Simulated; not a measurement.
# MoW: one candidate of a structure search, part 2 of 3

Where does this trial cell of MoW go when cell and atoms are let free, and does the end survive a random kick?

DFT PBE, scalar-relativistic, plane waves, PAW. The steps go on from the part before.

## 5. Final relaxation

The end of the coarse run is made exact in the group found at a tolerance of 0.06 Å and reduced to its primitive cell.

The input, input.yaml:

```yaml
crystal:
  lattice:
    - [3.1708474869, 0.0, 0.0]
    - [0.0, 3.1708474869, 0.0]
    - [0.0, 0.0, 3.1708474869]
  atoms:
    - { symbol: Mo, position: [0.0, 0.0, 0.0] }
    - { symbol: W, position: [0.5, 0.5, 0.5] }
basis:
  ecutwfc: 420
kpoints:
  mp_grid: { grid: [18, 18, 18] }
hamiltonian:
  xc: pbe
scf:
  occupations: { method: gaussian, width: 0.1 }
output:
  forces: true
  stress: true
  eigenvalues: true
relax:
  adjacent_minimum: "off"
  f_tol: 0.01
  max_steps: 80
  cell: { stress_tol: 0.05 }
```

Run with:

```console
$ dft run input.yaml --threads 1 --pin off --max-ram 2560MiB --backend cpu --events-out ev --progress --plain --runs-dir out
```

The log of the run (excerpt; [...] marks lines left out):

```text
Warning: RAYON_NUM_THREADS=1 ignored (pool sized by the plan → 1); use --threads N
[...]
Pseudopotentials: kind: paw
Pseudopotential: Mo, paw, valence charge 14, recommended cutoff 420 eV (normal), Mo.paw
Pseudopotential: W, paw, valence charge 14, recommended cutoff 420 eV (normal), W.paw
Functional definition: PBE
[...]
Crystal: 2 atoms, lattice volume = 31.881 Å³
[...]
  F+E_penalty+E_count = -15340.86698654 eV   max|allowed force component| = 1.288e-29 eV/Å   (the final SCF, on the basis selected at the relaxed cell)
  cell:  # Å, volume = 31.9078 Å³
    - [3.171749677883919, 1.6049416203226965e-35, -1.6049416203226965e-35]
    - [0.0, 3.171749677883919, 0.0]
    - [0.0, 0.0, 3.171749677883919]
  atoms:
    - { symbol: Mo, position: [-6.905185000392857e-48, -6.04203687534375e-48, 2.877160416830357e-49] }
    - { symbol: W, position: [0.49999999999999994, 0.49999999999999994, 0.49999999999999994] }
```

Run time: 14 s. Hardware: 1 thread of Intel Xeon 6975P-C (Granite Rapids), shared host; peak memory 0.44 GiB.

The steps of the relaxation:

```csv
step,E - E(step 1) (eV/cell),largest force component (eV/Å),pressure (GPa),volume (Å³)
1,0.0000,0.0000,0.24,31.88
2,0.0002,0.0000,-0.61,31.98
3,0.0000,0.0000,0.00,31.91
4,0.0000,0.0000,0.00,31.91
```

Step 1 is the start. Step 4 repeats the geometry before it on a plane-wave basis chosen anew for that cell, so its energy need not be comparable with the rows above. Step 2 was tried and not accepted.

|  | before | after | change |
| --- | --- | --- | --- |
| a (Å) | 3.171 | 3.172 | 0.0 % |
| b (Å) | 3.171 | 3.172 | 0.0 % |
| c (Å) | 3.171 | 3.172 | 0.0 % |
| volume (Å³/atom) | 15.94 | 15.95 | +0.1 % |
| shortest distance (Å) | 2.746 | 2.747 | 0.0 % |
| space group (0.01 Å) | Pm-3m | Pm-3m | same |

Forces and stress were held to the start's 48 operations: a distortion of lower symmetry was not tested.

## 6. Variant: mixing.algorithm msr1, mixing.beta 0.1, eigensolver.kind davidson

The input, input.yaml:

```yaml
crystal:
  lattice:
    - [3.1717496779, 0.0, 0.0]
    - [0.0, 3.1717496779, 0.0]
    - [0.0, 0.0, 3.1717496779]
  atoms:
    - { symbol: Mo, position: [0.0, 0.0, 0.0] }
    - { symbol: W, position: [0.5, 0.5, 0.5] }
basis:
  ecutwfc: 420
kpoints:
  mp_grid: { grid: [18, 18, 18] }
hamiltonian:
  xc: pbe
scf:
  occupations: { method: gaussian, width: 0.1 }
  mixing: { algorithm: msr1, beta: 0.1 }
  eigensolver: { kind: davidson }
output:
  forces: true
  eigenvalues: true
  stress: true
```

Run with:

```console
$ dft run input.yaml --threads 1 --pin off --max-ram 2560MiB --backend cpu --events-out ev --progress --plain --runs-dir out
```

The log of the run (excerpt; [...] marks lines left out):

```text
Warning: RAYON_NUM_THREADS=1 ignored (pool sized by the plan → 1); use --threads N
[...]
[... 4 set-up lines as earlier in the session ...]
[...]
Crystal: 2 atoms, lattice volume = 31.908 Å³
[...]
  atom   2  W      0.00000000    -0.00000000     0.00000000
[...]
--- Stress (GPa, compression-positive) ---
       -0.000718       0.000000       0.000000
        0.000000      -0.000718       0.000000
        0.000000       0.000000      -0.000718
  P = ⅓ Tr σ = -0.0007 GPa (-0.007 kbar)
--- Band table (eV; the first three rows and the last of 220) ---
  k-point 0: bands = ["-52.5826", "-39.4451", "-16.7821", "-16.7821", "-16.7821", "-13.3703", "-13.3703", "-13.3703", "13.1063", "16.0073", "16.0073", "20.2548", "20.2548", "20.2548", "23.4502", "23.4502", "26.0203", "26.0203"]
[...]
```

Wall time 4.3 s (1 thread of Intel Xeon 6975P-C (Granite Rapids), shared host); peak memory 0.38 GiB.

| run | ending | energy change | pressure (GPa) | gap (eV) | force (eV/Å) | cycles | time |
| --- | --- | --- | --- | --- | --- | --- | --- |
| step 5 | converged | 0 | 0.0 | 0.00 | 0.00 | - | 14 s |
| variant | converged | 0.0 meV/atom | 0.0 | 0.00 | 0.00 | 7 | 4.3 s |

With the changed mixing and solver the energy agrees within 0.5 meV/atom.

## 7. Reference for the kick test

The input, input.yaml:

```yaml
crystal:
  lattice:
    - [0.0, 0.0, 3.1717496779]
    - [6.3434993558, 0.0, 0.0]
    - [0.0, 6.3434993558, 0.0]
  atoms:
    - { symbol: Mo, position: [0.0, 0.5, 0.5] }
    - { symbol: Mo, position: [0.0, 0.5, 1.0] }
    - { symbol: Mo, position: [0.0, 0.0, 0.5] }
    - { symbol: Mo, position: [0.0, 0.0, 0.0] }
    - { symbol: W, position: [0.5, 0.25, 0.25] }
    - { symbol: W, position: [0.5, 0.25, 0.75] }
    - { symbol: W, position: [0.5, 0.75, 0.25] }
    - { symbol: W, position: [0.5, 0.75, 0.75] }
basis:
  ecutwfc: 420
kpoints:
  mp_grid: { grid: [8, 4, 4] }
hamiltonian:
  xc: pbe
scf:
  occupations: { method: gaussian, width: 0.2 }
  lower_state_search: "off"
output:
  forces: true
  stress: true
  eigenvalues: true
```

Run with:

```console
$ dft run input.yaml --threads 1 --pin off --max-ram 2560MiB --backend cpu --events-out ev --progress --plain --runs-dir out
```

The log of the run (excerpt; [...] marks lines left out):

```text
Warning: RAYON_NUM_THREADS=1 ignored (pool sized by the plan → 1); use --threads N
[...]
[... 4 set-up lines as earlier in the session ...]
[...]
Crystal: 8 atoms, lattice volume = 127.631 Å³
[...]
  atom   5  W      0.00000000     0.00000000    -0.00000000
  atom   6  W      0.00000000     0.00000000     0.00000000
  atom   7  W      0.00000000     0.00000000     0.00000000
  atom   8  W      0.00000000     0.00000000     0.00000000
[...]
--- Stress (GPa, compression-positive) ---
        0.379602      -0.000000      -0.000000
        0.000000       0.379602       0.000000
        0.000000      -0.000000       0.379602
  P = ⅓ Tr σ = 0.3796 GPa (3.796 kbar)
--- Band table (eV; the first three rows and the last of 30) ---
[...]
```

It took 5.8 s on 1 thread of Intel Xeon 6975P-C (Granite Rapids), shared host; peak memory 0.52 GiB.

The cell holds 8 atoms, 4 times the relaxed one.

(Part 2 of 3 ends here.)
